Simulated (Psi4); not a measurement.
# UHF/cc-pVTZ (density fitting, sweep point 3) run of C2H4ClSi (SMILES C=C[SiH]Cl)

Aim: the vertical electron affinity of C2H4ClSi at UHF/cc-pVTZ (density fitting, sweep point 3), from 2 runs. Input form: a Python script.

The calculation is run with Psi4 1.11.

### 1 Starting point

The species is C2H4ClSi (8 atoms), meant as a doublet with charge 0. SMILES: `C=C[SiH]Cl`. The shape is that of a PBE0-D4/def2-TZVP optimisation.

Bond lengths: C1–C2 1.335 Å, C2–Si3 1.841 Å, Si3–Cl4 2.059 Å, C1–H5 1.087 Å, C1–H6 1.086 Å, C2–H7 1.088 Å, Si3–H8 1.489 Å. Angles: C1–C2–Si3 122.0°, C2–Si3–Cl4 111.3°, C1–C2–H7 119.1°, Si3–C2–H7 118.7°, C2–C1–H5 121.9°, C2–C1–H6 122.0°, C2–Si3–H8 111.0°, Cl4–Si3–H8 109.0°, H5–C1–H6 116.1°.

### 2 A single-point energy at UHF/cc-pVTZ (density fitting, sweep point 3)

File calc.py:

```python
import psi4

psi4.set_memory('1600 MB')
psi4.set_num_threads(1)
psi4.core.set_output_file('psi4.out', False)

geom = psi4.geometry("""
0 2
C      0.647000     1.027000    -0.659700
C      0.628500    -0.066700     0.105400
Si    -0.903600    -0.642600     0.947100
Cl    -1.031600    -2.697900     0.941300
H     -0.256900     1.588200    -0.880600
H      1.563900     1.404900    -1.102500
H      1.561300    -0.591000     0.301600
H     -2.116300    -0.079100     0.291500
units angstrom
symmetry c1
""")

psi4.set_options({
    'basis': 'cc-pVTZ',
    'reference': 'uhf',
    'puream': True,
    'scf_type': 'df',
    'maxiter': 100,
})

e, wfn = psi4.energy('hf', return_wfn=True)
print('E =', round(e, 9))
```

Started as:

```sh
$ python calc.py
```

psi4.out, cut to the lines that bear on the results:

```text
[...]
  Running in c1 symmetry.
[...]
  Nuclear repulsion =  182.848461531702696
[...]
  Multiplicity = 2
[...]
  Nalpha       = 24
  Nbeta        = 23
[...]
    Number of basis functions: 184
[...]
   @DF-UHF iter   1:  -826.36976064544399   -5.59232e-01   2.56677e-03 DIIS/ADIIS
[...]
   @DF-UHF iter  13:  -826.55492886444154   -4.74939e-07   6.31058e-07 DIIS
[...]
   @S^2 Observed:                8.679068895E-01
[...]
    Orbital Energies [Eh]
    ---------------------
    Alpha Occupied:
       1A   -104.825563     2A    -68.821366     3A    -11.257312
       4A    -11.232856     5A    -10.552332     6A     -8.019740
       7A     -8.017761     8A     -8.017384     9A     -6.167443
      10A     -4.279062    11A     -4.270558    12A     -4.269670
      13A     -1.097645    14A     -1.055726    15A     -0.811191
      16A     -0.705718    17A     -0.635876    18A     -0.584003
      19A     -0.525200    20A     -0.494461    21A     -0.490767
      22A     -0.448731    23A     -0.417515    24A     -0.325528
    Alpha Virtual:
      25A      0.104700    26A      0.138603    27A      0.149919
[...]
  @DF-UHF Final Energy:  -826.55492886444154
   => Energetics <=
    Nuclear Repulsion Energy =            182.8484615317026964
    One-Electron Energy =               -1504.6553245115933350
    Two-Electron Energy =                 495.2519341154491030
    Total Energy =                       -826.5549288644415356
  UHF NO Occupations:
  HONO-2 :   22  A 1.9987951
  HONO-1 :   23  A 1.9424452
  HONO-0 :   24  A 1.0000000
  LUNO+0 :   25  A 0.0575548
  LUNO+1 :   26  A 0.0012049
[...]
 Multipole Moments:
 ------------------------------------------------------------------------------------
     Multipole            Electronic (a.u.)      Nuclear  (a.u.)        Total (a.u.)
 ------------------------------------------------------------------------------------
 L = 1.  Multiply by 2.5417464519 to convert [e a0] to [Debye]
 Dipole X            :         -2.7268534            3.0515260            0.3246726
 Dipole Y            :         -6.9678562            7.7245170            0.7566608
 Dipole Z            :          3.5270929           -3.7566111           -0.2295182
 Magnitude           :                                                    0.8547669
[...]
```

The script printed:

```text
E = -826.554928864
```

Wall time 6.6 s (1 thread of AMD EPYC 7B13 (Zen 3), shared host); peak memory 0.42 GiB.

### 3 The singlet anion at the same level

File c2h4clsi.py:

```python
import psi4

psi4.set_memory(1600000000)
psi4.set_num_threads(1)
psi4.set_output_file('c2h4clsi.out', False)

m = psi4.geometry("""
-1 1
C      0.647000     1.027000    -0.659700
C      0.628500    -0.066700     0.105400
Si    -0.903600    -0.642600     0.947100
Cl    -1.031600    -2.697900     0.941300
H     -0.256900     1.588200    -0.880600
H      1.563900     1.404900    -1.102500
H      1.561300    -0.591000     0.301600
H     -2.116300    -0.079100     0.291500
units angstrom
symmetry c1
""")

psi4.set_options({
    'basis': 'cc-pVTZ',
    'reference': 'rhf',
    'puream': True,
    'scf_type': 'df',
})

result = psi4.energy('scf')
print('E =', round(result, 9))
```

Started as:

```sh
$ python c2h4clsi.py
```

c2h4clsi.out, cut to the lines that bear on the results:

```text
[...]
  Running in c1 symmetry.
[...]
  Nuclear repulsion =  182.848461531702696
[...]
  Multiplicity = 1
[...]
  Nalpha       = 24
  Nbeta        = 24
[...]
    Number of basis functions: 184
[...]
   @DF-RHF iter   1:  -826.28050539123092   -4.69977e-01   3.25481e-03 DIIS/ADIIS
[...]
   @DF-RHF iter  10:  -826.54013173237377   -1.10513e-07   3.43084e-07 DIIS
[...]
    Orbital Energies [Eh]
    ---------------------
    Doubly Occupied:
       1A   -104.624687     2A    -68.550594     3A    -11.054340
       4A    -11.052608     5A    -10.352943     6A     -7.819526
       7A     -7.818572     8A     -7.818369     9A     -5.899859
      10A     -4.005550    11A     -4.004252    12A     -4.003895
      13A     -0.897917    14A     -0.860214    15A     -0.618374
      16A     -0.492376    17A     -0.438857    18A     -0.388728
      19A     -0.315767    20A     -0.300069    21A     -0.288366
      22A     -0.250252    23A     -0.219411    24A     -0.028082
[...]
  @DF-RHF Final Energy:  -826.54013173237377
   => Energetics <=
    Nuclear Repulsion Energy =            182.8484615317026964
    One-Electron Energy =               -1514.5698374419707761
    Two-Electron Energy =                 505.1812441778943139
    Total Energy =                       -826.5401317323737658
[...]
 Multipole Moments:
 ------------------------------------------------------------------------------------
     Multipole            Electronic (a.u.)      Nuclear  (a.u.)        Total (a.u.)
 ------------------------------------------------------------------------------------
 L = 1.  Multiply by 2.5417464519 to convert [e a0] to [Debye]
 Dipole X            :         -2.4908223            3.0515260            0.5607038
 Dipole Y            :         -8.2245485            7.7245170           -0.5000314
 Dipole Z            :          2.8814608           -3.7566111           -0.8751503
 Magnitude           :                                                    1.1533899
[...]
```

On the terminal:

```text
E = -826.540131732
```

Run time: 4.8 s. Hardware: 1 thread of AMD EPYC 7B13 (Zen 3), shared host; peak memory 0.41 GiB.

### 4 Summary of results

Level: UHF/cc-pVTZ (density fitting, sweep point 3).

| quantity | value |
| --- | --- |
| doublet C2H4ClSi: total energy | -826.55493 Eh |
| doublet C2H4ClSi: dipole moment | 2.17 D |
| doublet C2H4ClSi: HOMO energy (highest over α and β) | -8.86 eV |
| doublet C2H4ClSi: LUMO energy (lowest over α and β) | 1.39 eV |
| doublet C2H4ClSi: ⟨S²⟩ | 0.868 |
| singlet anion: total energy | -826.54013 Eh |
| singlet anion: HOMO energy | -0.76 eV |
| singlet anion: LUMO energy | 7.94 eV |
| singlet anion: HOMO–LUMO gap (to an unbound level, set by the basis) | 8.70 eV |
| vertical electron affinity (to the singlet anion) | -0.403 eV |

In words: The anion lies 0.40 eV (9.3 kcal/mol) above the neutral: the electron isn't bound at this level, and such a value depends on the basis. Without diffuse functions anions come out too high. Hartree–Fock misses the correlation that binds many anions. ⟨S²⟩ (doublet C2H4ClSi) is 0.87 where a pure doublet has 0.75: the reference is spin-contaminated.
